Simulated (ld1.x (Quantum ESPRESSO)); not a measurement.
# Au: generating and testing an RRKJ potential, part 2 of 2

Task: generate the file, and judge it by its errors in other configurations, its logarithmic derivatives, its ghosts and its cutoff.

ld1.x (Quantum ESPRESSO) 7.5; PBE, scalar-relativistic. The steps go on from the part before.

## 3. Testing the new file in other configurations

Input file Au.test.in:

```
 &input
   title='Au', zed=79., rel=1, dft='PBE', iswitch=2,
   config='[Xe] 4f14 5d10 6s1 6p0'
 /
 &test
   file_pseudo='Au.UPF', nconf=8,
   configts(1)='4f14 5d10 6s1 6p0',
   configts(2)='4f14 5d10 6s0 6p0',
   configts(3)='4f14 5d9 6s0 6p0',
   configts(4)='4f14 5d8 6s0 6p0',
   configts(5)='4f14 5d9 6s1 6p0',
   configts(6)='4f14 5d10 6s0.5 6p0',
   configts(7)='4f14 5d9 6s1 6p1',
   configts(8)='4f14 5d10 6s0 6p1'
 /
```

Command:

```
$ ld1.x < Au.test.in > Au.test.out
```

Au.test.out, the pseudopotential blocks, each with the warnings that came before it:

```text
     Warning: n=4, l=3 expected 0 nodes, found 1
     ---------------------- Testing the pseudopotential ----------------------

     Au
     scalar relativistic calculation

     atomic number is 79.00   valence charge is 25.00
     dft =PBE   lsd =0 sic =0 latt =0  beta=0.20 tr2=1.0E-14
     mesh =1279 r(mesh) = 100.03820 xmin = -7.00 dx = 0.01250

     n l     nl             e AE (Ry)        e PS (Ry)    De AE-PS (Ry)
     4 3     4F   1(14.00)       -5.96237       -5.96237       -0.00000
     3 2     5D   1(10.00)       -0.50544       -0.50544        0.00000
     1 0     6S   1( 1.00)       -0.42349       -0.42349       -0.00000
     2 1     6P   1( 0.00)       -0.05661       -0.05661       -0.00000

     eps = 3.6E-15  iter = 28

     Etot =  -38023.750736 Ry,  -19011.875368 Ha, -517339.483893 eV
     Etotps =  -678.690260 Ry,    -339.345130 Ha,   -9234.051403 eV

     Ekin =    1031.730004 Ry,     515.865002 Ha,   14037.401817 eV
     Encl =   -1187.776925 Ry,    -593.888462 Ha,  -16160.528335 eV
     Ehrt =     606.910332 Ry,     303.455166 Ha,    8257.435735 eV
     Ecxc =     -57.165077 Ry,     -28.582538 Ha,    -777.770490 eV
     Epseu=   -1072.388595 Ry,    -536.194297 Ha,  -14590.590130 eV

     ---------------------- End of pseudopotential test ----------------------

     ---------------------- Testing the pseudopotential ----------------------

     Au
     scalar relativistic calculation

     atomic number is 79.00   valence charge is 25.00
     dft =PBE   lsd =0 sic =0 latt =0  beta=0.20 tr2=1.0E-14
     mesh =1279 r(mesh) = 100.03820 xmin = -7.00 dx = 0.01250

     n l     nl             e AE (Ry)        e PS (Ry)    De AE-PS (Ry)
     4 3     4F   1(14.00)       -6.58416       -6.57363       -0.01053  !
     3 2     5D   1(10.00)       -1.12658       -1.12502       -0.00156
     1 0     6S   1( 0.00)       -0.97100       -0.96920       -0.00180
     2 1     6P   1( 0.00)       -0.49333       -0.49285       -0.00048

     eps = 1.9E-15  iter = 28

     Etot =  -38023.059216 Ry,  -19011.529608 Ha, -517330.075284 eV
     Etotps =  -677.999216 Ry,    -338.999608 Ha,   -9224.649266 eV
     dEtot_ae =       0.691520 Ry
     dEtot_ps =       0.691044 Ry,   Delta E=       0.000476 Ry

     Ekin =    1032.600203 Ry,     516.300101 Ha,   14049.241481 eV
     Encl =   -1171.578808 Ry,    -585.789404 Ha,  -15940.141737 eV
     Ehrt =     591.760258 Ry,     295.880129 Ha,    8051.308467 eV
     Ecxc =     -56.745220 Ry,     -28.372610 Ha,    -772.058049 eV
     Epseu=   -1074.035648 Ry,    -537.017824 Ha,  -14612.999428 eV

     ---------------------- End of pseudopotential test ----------------------

     ---------------------- Testing the pseudopotential ----------------------

     Au
     scalar relativistic calculation

     atomic number is 79.00   valence charge is 25.00
     dft =PBE   lsd =0 sic =0 latt =0  beta=0.20 tr2=1.0E-14
     mesh =1279 r(mesh) = 100.03820 xmin = -7.00 dx = 0.01250

     n l     nl             e AE (Ry)        e PS (Ry)    De AE-PS (Ry)
     4 3     4F   1(14.00)       -7.55839       -7.58336        0.02497  !
     3 2     5D   1( 9.00)       -2.00902       -2.01430        0.00528  !
     1 0     6S   1( 0.00)       -1.67262       -1.67196       -0.00066
     2 1     6P   1( 0.00)       -1.07406       -1.06984       -0.00422

     eps = 6.1E-15  iter = 23

     Etot =  -38021.500442 Ry,  -19010.750221 Ha, -517308.867094 eV
     Etotps =  -676.438848 Ry,    -338.219424 Ha,   -9203.419383 eV
     dEtot_ae =       2.250293 Ry
     dEtot_ps =       2.251412 Ry,   Delta E=      -0.001119 Ry

     Ekin =    1030.961756 Ry,     515.480878 Ha,   14026.949272 eV
     Encl =   -1148.194490 Ry,    -574.097245 Ha,  -15621.981874 eV
     Ehrt =     568.914643 Ry,     284.457322 Ha,    7740.478046 eV
     Ecxc =     -55.881984 Ry,     -27.940992 Ha,    -760.313119 eV
     Epseu=   -1072.238774 Ry,    -536.119387 Ha,  -14588.551708 eV

     ---------------------- End of pseudopotential test ----------------------

     ---------------------- Testing the pseudopotential ----------------------

     Au
     scalar relativistic calculation

     atomic number is 79.00   valence charge is 25.00
     dft =PBE   lsd =0 sic =0 latt =0  beta=0.20 tr2=1.0E-14
     mesh =1279 r(mesh) = 100.03820 xmin = -7.00 dx = 0.01250

     n l     nl             e AE (Ry)        e PS (Ry)    De AE-PS (Ry)
     4 3     4F   1(14.00)       -8.65350       -8.73010        0.07660  !
     3 2     5D   1( 8.00)       -2.98610       -3.00313        0.01703  !
     1 0     6S   1( 0.00)       -2.44533       -2.45629        0.01096  !
     2 1     6P   1( 0.00)       -1.73688       -1.72830       -0.00858  !

     eps = 4.7E-15  iter = 17

     Etot =  -38019.010518 Ry,  -19009.505259 Ha, -517274.989951 eV
     Etotps =  -673.937552 Ry,    -336.968776 Ha,   -9169.387517 eV
     dEtot_ae =       4.740217 Ry
     dEtot_ps =       4.752708 Ry,   Delta E=      -0.012491 Ry

     Ekin =    1028.687280 Ry,     514.343640 Ha,   13996.003445 eV
     Encl =   -1122.416167 Ry,    -561.208084 Ha,  -15271.249925 eV
     Ehrt =     544.149589 Ry,     272.074794 Ha,    7403.532314 eV
     Ecxc =     -54.886879 Ry,     -27.443439 Ha,    -746.774027 eV
     Epseu=   -1069.471374 Ry,    -534.735687 Ha,  -14550.899325 eV

     ---------------------- End of pseudopotential test ----------------------

     ---------------------- Testing the pseudopotential ----------------------

     Au
     scalar relativistic calculation

     atomic number is 79.00   valence charge is 25.00
     dft =PBE   lsd =0 sic =0 latt =0  beta=0.20 tr2=1.0E-14
     mesh =1279 r(mesh) = 100.03820 xmin = -7.00 dx = 0.01250

     n l     nl             e AE (Ry)        e PS (Ry)    De AE-PS (Ry)
     4 3     4F   1(14.00)       -6.83256       -6.85324        0.02068  !
     3 2     5D   1( 9.00)       -1.29887       -1.30153        0.00265
     1 0     6S   1( 1.00)       -1.05448       -1.05404       -0.00043
     2 1     6P   1( 0.00)       -0.54241       -0.53959       -0.00282

     eps = 4.0E-15  iter = 43

     Etot =  -38022.859664 Ry,  -19011.429832 Ha, -517327.360245 eV
     Etotps =  -677.797948 Ry,    -338.898974 Ha,   -9221.910879 eV
     dEtot_ae =       0.891072 Ry
     dEtot_ps =       0.892312 Ry,   Delta E=      -0.001240 Ry

     Ekin =    1030.114191 Ry,     515.057096 Ha,   14015.417567 eV
     Encl =   -1167.019674 Ry,    -583.509837 Ha,  -15878.111554 eV
     Ehrt =     586.019380 Ry,     293.009690 Ha,    7973.199843 eV
     Ecxc =     -56.411002 Ry,     -28.205501 Ha,    -767.510780 eV
     Epseu=   -1070.500843 Ry,    -535.250421 Ha,  -14564.905955 eV

     ---------------------- End of pseudopotential test ----------------------

     ---------------------- Testing the pseudopotential ----------------------

     Au
     scalar relativistic calculation

     atomic number is 79.00   valence charge is 25.00
     dft =PBE   lsd =0 sic =0 latt =0  beta=0.20 tr2=1.0E-14
     mesh =1279 r(mesh) = 100.03820 xmin = -7.00 dx = 0.01250

     n l     nl             e AE (Ry)        e PS (Ry)    De AE-PS (Ry)
     4 3     4F   1(14.00)       -6.26164       -6.25609       -0.00555  !
     3 2     5D   1(10.00)       -0.80563       -0.80490       -0.00073
     1 0     6S   1( 0.50)       -0.68907       -0.68841       -0.00066
     2 1     6P   1( 0.00)       -0.26240       -0.26231       -0.00009

     eps = 4.8E-15  iter = 36

     Etot =  -38023.473458 Ry,  -19011.736729 Ha, -517335.711335 eV
     Etotps =  -678.413021 Ry,    -339.206511 Ha,   -9230.279375 eV
     dEtot_ae =       0.277278 Ry
     dEtot_ps =       0.277239 Ry,   Delta E=       0.000039 Ry

     Ekin =    1032.146712 Ry,     516.073356 Ha,   14043.071428 eV
     Encl =   -1179.980914 Ry,    -589.990457 Ha,  -16054.458212 eV
     Ehrt =     599.543288 Ry,     299.771644 Ha,    8157.201988 eV
     Ecxc =     -56.962764 Ry,     -28.481382 Ha,    -775.017883 eV
     Epseu=   -1073.159343 Ry,    -536.579672 Ha,  -14601.076696 eV

     ---------------------- End of pseudopotential test ----------------------

     ---------------------- Testing the pseudopotential ----------------------

     Au
     scalar relativistic calculation

     atomic number is 79.00   valence charge is 25.00
     dft =PBE   lsd =0 sic =0 latt =0  beta=0.20 tr2=1.0E-14
     mesh =1279 r(mesh) = 100.03820 xmin = -7.00 dx = 0.01250

     n l     nl             e AE (Ry)        e PS (Ry)    De AE-PS (Ry)
     4 3     4F   1(14.00)       -6.34164       -6.37853        0.03689  !
     3 2     5D   1( 9.00)       -0.80785       -0.81426        0.00642  !
     1 0     6S   1( 1.00)       -0.59863       -0.59957        0.00094
     2 1     6P   1( 1.00)       -0.15364       -0.15230       -0.00134

     eps = 4.8E-15  iter = 41

     Etot =  -38023.199732 Ry,  -19011.599866 Ha, -517331.987110 eV
     Etotps =  -678.136011 Ry,    -339.068006 Ha,   -9226.510466 eV
     dEtot_ae =       0.551003 Ry
     dEtot_ps =       0.554249 Ry,   Delta E=      -0.003245 Ry

     Ekin =    1030.158376 Ry,     515.079188 Ha,   14016.018727 eV
     Encl =   -1179.290649 Ry,    -589.645325 Ha,  -16045.066678 eV
     Ehrt =     597.770875 Ry,     298.885437 Ha,    8133.087078 eV
     Ecxc =     -56.681532 Ry,     -28.340766 Ha,    -771.191525 eV
     Epseu=   -1070.093081 Ry,    -535.046540 Ha,  -14559.358069 eV

     ---------------------- End of pseudopotential test ----------------------

     ---------------------- Testing the pseudopotential ----------------------

     Au
     scalar relativistic calculation

     atomic number is 79.00   valence charge is 25.00
     dft =PBE   lsd =0 sic =0 latt =0  beta=0.20 tr2=1.0E-14
     mesh =1279 r(mesh) = 100.03820 xmin = -7.00 dx = 0.01250

     n l     nl             e AE (Ry)        e PS (Ry)    De AE-PS (Ry)
     4 3     4F   1(14.00)       -6.12126       -6.12367        0.00241
     3 2     5D   1(10.00)       -0.66180       -0.66242        0.00062
     1 0     6S   1( 0.00)       -0.53951       -0.53859       -0.00092
     2 1     6P   1( 1.00)       -0.13377       -0.13357       -0.00020

     eps = 4.1E-15  iter = 23

     Etot =  -38023.364987 Ry,  -19011.682494 Ha, -517334.235523 eV
     Etotps =  -678.304752 Ry,    -339.152376 Ha,   -9228.806295 eV
     dEtot_ae =       0.385748 Ry
     dEtot_ps =       0.385508 Ry,   Delta E=       0.000240 Ry

     Ekin =    1032.520851 Ry,     516.260426 Ha,   14048.161846 eV
     Encl =   -1183.288662 Ry,    -591.644331 Ha,  -16099.462412 eV
     Ehrt =     602.923438 Ry,     301.461719 Ha,    8203.191279 eV
     Ecxc =     -56.976759 Ry,     -28.488379 Ha,    -775.208294 eV
     Epseu=   -1073.483621 Ry,    -536.741810 Ha,  -14605.488715 eV

     ---------------------- End of pseudopotential test ----------------------
```

The tests as a table, with energies relative to 4f14 5d10 6s1 6p0.

| valence configuration | charge | ΔE all-electron (eV) | error AE − PS (meV) |
| --- | --- | --- | --- |
| 4f14 5d10 6s0 6p0 | +1 | 9.409 | +6.5 |
| 4f14 5d9 6s0 6p0 | +2 | 30.617 | -15 |
| 4f14 5d8 6s0 6p0 | +3 | 64.494 | -170 |
| 4f14 5d9 6s1 6p0 | +1 | 12.124 | -17 |
| 4f14 5d10 6s0.5 6p0 | +0.5 | 3.773 | +0.5 |
| 4f14 5d9 6s1 6p1 | 0 | 7.497 | -44 |
| 4f14 5d10 6s0 6p1 | 0 | 5.248 | +3.3 |

## 4. Does it scatter like the atom?

Taken from the files of the generation run. The phase is arctan(r·u′/u) with u = r·R, unwrapped, with energies in Ry. A pole is an energy at which the radial function vanishes at the test radius. The pseudo phase is shifted by a multiple of π to meet the all-electron one at the reference energy. Levels narrower than the energy grid can be missing from the poles. The last column is the largest difference on the grid between −1 and +1 Ry.

```tsv
channel	radius (bohr)	reference (Ry)	poles AE	poles PS	window around the reference with phases within 0.05 rad (Ry)	largest difference near zero (rad)
s	2.86	-0.42	-7.98, 0.90	0.80, 2.98	-7.9 to 1.3	0.022
p	2.86	-0.06	-4.37, 2.34	2.21	-4.3 to 3.6	0.011
d	2.86	-0.51	-0.29, 4.83	-0.29	below 1.3	0.019
f	2.86	-5.96	-5.98, 3.26	-5.98, 4.84	below 0.7	0.071
```

Phases (rad) along the scan:

```tsv
E (Ry)	f AE	f PS	d AE	d PS
-8.00	1.454	1.454	1.448	1.448
-7.52	1.451	1.451	1.444	1.444
-7.04	1.447	1.447	1.440	1.440
-6.56	1.443	1.443	1.435	1.435
-6.08	1.439	1.439	1.430	1.430
-5.60	-1.707	-1.707	1.424	1.424
-5.12	-1.712	-1.712	1.417	1.417
-4.64	-1.718	-1.718	1.409	1.410
-4.16	-1.725	-1.725	1.401	1.401
-3.68	-1.733	-1.732	1.390	1.390
-3.20	-1.742	-1.741	1.376	1.376
-2.72	-1.752	-1.752	1.359	1.359
-2.24	-1.765	-1.764	1.335	1.335
-1.76	-1.780	-1.779	1.298	1.299
-1.28	-1.800	-1.798	1.225	1.227
-0.80	-1.827	-1.823	0.888	0.892
-0.32	-1.864	-1.857	-1.544	-1.543
0.16	-1.922	-1.906	-1.770	-1.766
0.64	-2.027	-1.986	-1.891	-1.879
1.12	-2.272	-2.137	-2.059	-2.026
1.60	-3.097	-2.497	-2.455	-2.331
2.08	-4.183	-3.397	-3.484	-3.145
2.56	-4.525	-4.148	-4.208	-4.032
3.04	-4.667	-4.429	-4.456	-4.367
3.52	-4.758	-4.558	-4.570	-4.511
4.00	-4.841	-4.632	-4.638	-4.590
4.48	-4.950	-4.683	-4.685	-4.641
4.96	-5.178	-4.722	-4.722	-4.679
```

## 5. Cutoff and ghost test in a Bessel basis

A separate test, outside the generator: the pseudo-atom's Hamiltonian at the reference potential is diagonalised in spherical Bessel functions j_l(qr) that vanish at 20 bohr, with q² up to the cutoff.

All-electron valence levels (Ry): 6p -0.0566, 5d -0.5054, 4f -5.9624, 6s -0.4235. The lowest levels of each channel (Ry) by cutoff; the last column sums, over occupied levels, occupation times the distance from the level at 400 Ry. A positive value at high cutoff is not a bound level.

```tsv
cutoff (Ry)	p #1	d #1	f #1	s #1	Σ f·Δε (mRy)
8	-0.0552	0.0602	0.1148	-0.3738	90723.3
15	-0.0565	-0.1054	0.1148	-0.3922	89049.0
25	-0.0566	-0.4531	0.1148	-0.4194	85544.4
40	-0.0566	-0.5054	0.1148	-0.4217	85020.0
55	-0.0566	-0.5055	0.1148	-0.4227	85017.9
90	-0.0566	-0.5055	0.1148	-0.4233	85017.3
120	-0.0566	-0.5055	0.1148	-0.4234	85017.2
180	-0.0566	-0.5055	-0.2309	-0.4235	80176.9
260	-0.0566	-0.5055	-5.5885	-0.4235	5170.2
400	-0.0566	-0.5055	-5.9578	-0.4235	0.0
```

The sum stays within 10 mRy only somewhere over 300 Ry and within 1 mRy only somewhere over 300 Ry. The sum leaves out empty levels, which can need more. Ghost test: no level below the all-electron spectrum of its channel (p, d, f, s tested).

## 6. Summary of results

What follows sums up all 2 parts.

```
                                                quantity                           value
               cutoffs for 10 and 1 mRy, occupied levels     over 300 Ry and over 300 Ry
                                            bound ghosts                      none found
                            largest test error (AE − PS)  -170 meV, for 4f14 5d8 6s0 6p0
largest phase difference near zero energy, channels read                       0.071 rad
```

The worst unpolarised test, 4f14 5d8 6s0 6p0, is off by 170 meV on 64.5 eV; by total energies transferability rates as fair for so large an energy. That test lies far up in energy; among those under 40 eV, nearer to bonding, the largest error is 44 meV. It counts as very hard, with over 300 Ry needed at the looser tolerance. The slowest occupied level is 4f: taken alone it needs over 300 Ry to come within 1 mRy, against 50 Ry for 6s. It is free of bound ghosts as far as tested. Of the channels read, f scatters worst near zero energy, by up to 0.07 rad. 

Timing: the calculation behind this took 2.5 s on one thread of Arm Neoverse V1. The machine was shared, so the time is rough.
